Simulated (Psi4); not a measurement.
# C2H6BFO (SMILES COB(C)F) at TPSS/cc-pVTZ (density fitting with def2-universal-jkfit, sweep point 3)

Aim: the vertical singlet–triplet gap of C2H6BFO at TPSS/cc-pVTZ (density fitting with def2-universal-jkfit, sweep point 3), from 2 runs. Input form: a Python script.

The calculation is run with Psi4 1.11.

**1. The system as given**

C2H6BFO has 11 atoms, charge 0, and is taken as a singlet. SMILES: `COB(C)F`. The shape is that of a PBE0-D4/def2-TZVP optimisation. This is one conformer, not always the lowest.

Bond lengths: C1–O2 1.408 Å, O2–B3 1.348 Å, B3–C4 1.569 Å, B3–F5 1.335 Å, C1–H6 1.092 Å, C1–H7 1.092 Å, C1–H8 1.093 Å, C4–H9 1.094 Å, C4–H10 1.090 Å, C4–H11 1.094 Å. Some angles: C1–O2–B3 123.8°, O2–B3–C4 126.0°, O2–B3–F5 114.4°, C4–B3–F5 119.6°, O2–C1–H6 109.0°, O2–C1–H7 108.9°, O2–C1–H8 112.4°, B3–C4–H9 111.5°, B3–C4–H10 111.3°, B3–C4–H11 111.4°.

**2. A single-point energy at TPSS/cc-pVTZ (density fitting with def2-universal-jkfit, sweep point 3)**

Contents of calc.py:

```python
import psi4

psi4.set_memory(1600000000)
psi4.set_num_threads(1)
psi4.set_output_file('run.log', False)

mol = psi4.geometry("""
C     -2.57834232     1.34378425     1.01761752
O     -0.45542400     2.32020574    -0.25567994
B      1.54692981     0.91217080    -0.96168162
C      1.87687599    -1.99914127    -0.51135989
F      3.36220072     2.20190888    -2.14672888
H     -2.75616555     2.28108841     2.84762830
H     -4.26908029     1.74667386    -0.09448631
H     -2.44530561    -0.69485230     1.31921781
H      1.79070448    -2.46987204     1.50044254
H      3.68005266    -2.66980507    -1.24740821
H      0.37095324    -3.07987564    -1.42863295
units bohr
symmetry c1
""")

psi4.set_options({
    'basis': 'cc-pVTZ',
    'puream': True,
    'scf_type': 'df',
    'dft_radial_points': 99,
    'dft_spherical_points': 590,
    'df_basis_scf': 'def2-universal-jkfit',
})

energy_value = psi4.energy("tpss")
print(f'total energy {energy_value:.8f} hartree = {energy_value * 27.211386:.5f} eV')
for k, v in sorted(psi4.core.scalar_variables().items()):
    print(f'{k:45s} {v:18.10f}')
```

Command:

```sh
python calc.py
```

run.log:

```text
[...]
  Running in c1 symmetry.
[...]
  Nuclear repulsion =  171.585248869805810
[...]
  Multiplicity = 1
[...]
  Nalpha       = 20
  Nbeta        = 20
[...]
    Number of basis functions: 234
[...]
   @DF-RKS iter   1:  -279.45718515404832   -2.68004e-01   4.73454e-03 ADIIS/DIIS
[...]
   @DF-RKS iter   9:  -279.99509602800379   -1.98202e-07   7.19261e-07 DIIS
[...]
    Orbital Energies [Eh]
    ---------------------
    Doubly Occupied:
       1A    -24.392115     2A    -18.902797     3A    -10.045703
       4A     -9.969937     5A     -6.639194     6A     -1.115745
       7A     -0.976116     8A     -0.657742     9A     -0.654061
      10A     -0.496237    11A     -0.455855    12A     -0.428839
      13A     -0.424820    14A     -0.387869    15A     -0.375182
      16A     -0.359368    17A     -0.354208    18A     -0.320777
      19A     -0.276390    20A     -0.276130
[...]
  @DF-RKS Final Energy:  -279.99509602800379
   => Energetics <=
    Nuclear Repulsion Energy =            171.5852488698058096
    One-Electron Energy =                -723.2342512390677030
    Two-Electron Energy =                 308.0255849427731505
    DFT Exchange-Correlation Energy =     -36.3716786015150362
    Empirical Dispersion Energy =           0.0000000000000000
    VV10 Nonlocal Energy =                  0.0000000000000000
    Total Energy =                       -279.9950960280037862
[...]
 Multipole Moments:
 ------------------------------------------------------------------------------------
     Multipole            Electronic (a.u.)      Nuclear  (a.u.)        Total (a.u.)
 ------------------------------------------------------------------------------------
 L = 1.  Multiply by 2.5417464519 to convert [e a0] to [Debye]
 Dipole X            :          5.1859131           -5.8590210           -0.6731078
 Dipole Y            :          5.3280518           -5.9568826           -0.6288308
 Dipole Z            :         -3.7294563            4.2002344            0.4707781
 Magnitude           :                                                    1.0344730
[...]
```

The script printed:

```text
total energy -279.99509603 hartree = -7619.05464 eV
CURRENT ENERGY                                   -279.9950960280
CURRENT REFERENCE ENERGY                         -279.9950960280
DD SOLVATION ENERGY                                 0.0000000000
DFT FUNCTIONAL TOTAL ENERGY                      -279.9950960280
DFT TOTAL ENERGY                                 -279.9950960280
DFT VV10 ENERGY                                     0.0000000000
DFT XC ENERGY                                     -36.3716786015
GRID ELECTRONS ALPHA                               19.9999996456
GRID ELECTRONS BETA                                19.9999996456
GRID ELECTRONS TOTAL                               39.9999992912
NUCLEAR REPULSION ENERGY                          171.5852488698
ONE-ELECTRON ENERGY                              -723.2342512391
PCM POLARIZATION ENERGY                             0.0000000000
PE ENERGY                                           0.0000000000
SCF ITERATION ENERGY                             -279.9950960280
SCF ITERATIONS                                      9.0000000000
SCF TOTAL ENERGY                                 -279.9950960280
TWO-ELECTRON ENERGY                               308.0255849428
XC GRID RADIAL POINTS                              99.0000000000
XC GRID SPHERICAL POINTS                          590.0000000000
XC GRID TOTAL POINTS                           606290.0000000000
```

It took 81 s on 1 thread of AMD EPYC 9R45 (Zen 5), shared host; peak memory 1.4 GiB.

**3. The triplet**

Contents of c2h6bfo.py:

```python
import psi4

psi4.set_memory(1600000000)
psi4.set_num_threads(1)
psi4.core.set_output_file('psi4.out', False)

geom = psi4.geometry("""
0 3
C     -2.57834232     1.34378425     1.01761752
O     -0.45542400     2.32020574    -0.25567994
B      1.54692981     0.91217080    -0.96168162
C      1.87687599    -1.99914127    -0.51135989
F      3.36220072     2.20190888    -2.14672888
H     -2.75616555     2.28108841     2.84762830
H     -4.26908029     1.74667386    -0.09448631
H     -2.44530561    -0.69485230     1.31921781
H      1.79070448    -2.46987204     1.50044254
H      3.68005266    -2.66980507    -1.24740821
H      0.37095324    -3.07987564    -1.42863295
units bohr
symmetry c1
""")

psi4.set_options({
    'basis': 'cc-pVTZ',
    'reference': 'uks',
    'puream': True,
    'scf_type': 'df',
    'dft_radial_points': 99,
    'dft_spherical_points': 590,
    'df_basis_scf': 'def2-universal-jkfit',
    'maxiter': 100,
})

e_tot = psi4.energy('TPSS')
print('E =', round(e_tot, 9))
for k, v in sorted(psi4.core.scalar_variables().items()):
    print(f'{k:45s} {v:18.10f}')
```

Command:

```sh
python c2h6bfo.py
```

psi4.out:

```text
[...]
  Running in c1 symmetry.
[...]
  Nuclear repulsion =  171.585248869805810
[...]
  Multiplicity = 3
[...]
  Nalpha       = 21
  Nbeta        = 19
[...]
    Number of basis functions: 234
[...]
   @DF-UKS iter   1:  -279.18693395390710    2.24699e-03   4.44870e-03 DIIS/ADIIS
[...]
   @DF-UKS iter  17:  -279.72681326761727   -3.11937e-07   5.20645e-07 DIIS
[...]
   @S^2 Observed:                2.004117583E+00
[...]
    Orbital Energies [Eh]
    ---------------------
    Alpha Occupied:
       1A    -24.386155     2A    -18.949284     3A    -10.069794
       4A    -10.010621     5A     -6.589928     6A     -1.108470
       7A     -1.012547     8A     -0.680801     9A     -0.675257
      10A     -0.517191    11A     -0.466654    12A     -0.452433
      13A     -0.445022    14A     -0.393926    15A     -0.385416
      16A     -0.374232    17A     -0.362946    18A     -0.342308
      19A     -0.317213    20A     -0.300942    21A     -0.015882
    Alpha Virtual:
      22A      0.011988    23A      0.043940    24A      0.061681
      25A      0.077984    26A      0.086192    27A      0.086915
[...]
  @DF-UKS Final Energy:  -279.72681326761727
   => Energetics <=
    Nuclear Repulsion Energy =            171.5852488698058096
    One-Electron Energy =                -722.6263726740999118
    Two-Electron Energy =                 307.6405849846498199
    DFT Exchange-Correlation Energy =     -36.3262744479729847
    Empirical Dispersion Energy =           0.0000000000000000
    VV10 Nonlocal Energy =                  0.0000000000000000
    Total Energy =                       -279.7268132676172741
  UHF NO Occupations:
  HONO-2 :   19  A 1.9992585
  HONO-1 :   20  A 1.0000000
[...]
 Multipole Moments:
 ------------------------------------------------------------------------------------
     Multipole            Electronic (a.u.)      Nuclear  (a.u.)        Total (a.u.)
 ------------------------------------------------------------------------------------
 L = 1.  Multiply by 2.5417464519 to convert [e a0] to [Debye]
 Dipole X            :          4.7269217           -5.8590210           -1.1320993
 Dipole Y            :          5.3813995           -5.9568826           -0.5754831
 Dipole Z            :         -3.5942654            4.2002344            0.6059690
 Magnitude           :                                                    1.4071347
[...]
```

Standard output:

```text
E = -279.726813268
CURRENT ENERGY                                   -279.7268132676
CURRENT REFERENCE ENERGY                         -279.7268132676
DD SOLVATION ENERGY                                 0.0000000000
DFT FUNCTIONAL TOTAL ENERGY                      -279.7268132676
DFT TOTAL ENERGY                                 -279.7268132676
DFT VV10 ENERGY                                     0.0000000000
DFT XC ENERGY                                     -36.3262744480
GRID ELECTRONS ALPHA                               21.0000005217
GRID ELECTRONS BETA                                18.9999996914
GRID ELECTRONS TOTAL                               40.0000002131
NUCLEAR REPULSION ENERGY                          171.5852488698
ONE-ELECTRON ENERGY                              -722.6263726741
PCM POLARIZATION ENERGY                             0.0000000000
PE ENERGY                                           0.0000000000
SCF ITERATION ENERGY                             -279.7268132676
SCF ITERATIONS                                     17.0000000000
SCF TOTAL ENERGY                                 -279.7268132676
TWO-ELECTRON ENERGY                               307.6405849846
XC GRID RADIAL POINTS                              99.0000000000
XC GRID SPHERICAL POINTS                          590.0000000000
XC GRID TOTAL POINTS                           606290.0000000000
```

Wall time 4.3 min (1 thread of AMD EPYC 9R45 (Zen 5), shared host); peak memory 1.4 GiB.

**4. What came out**

Level: TPSS/cc-pVTZ (density fitting with def2-universal-jkfit, sweep point 3).

```
                                        quantity          value
                           singlet: total energy  -279.99510 Eh
                          singlet: dipole moment         2.63 D
                            singlet: HOMO energy       -7.51 eV
                            singlet: LUMO energy        0.21 eV
                          singlet: HOMO–LUMO gap        7.73 eV
                           triplet: total energy  -279.72681 Eh
                          triplet: dipole moment         3.58 D
     triplet: HOMO energy (highest over α and β)       -0.43 eV
                                   triplet: ⟨S²⟩          2.004
vertical energy of the triplet above the singlet       7.300 eV
```

At this shape the triplet lies 7.30 eV (704 kJ/mol) above the singlet.
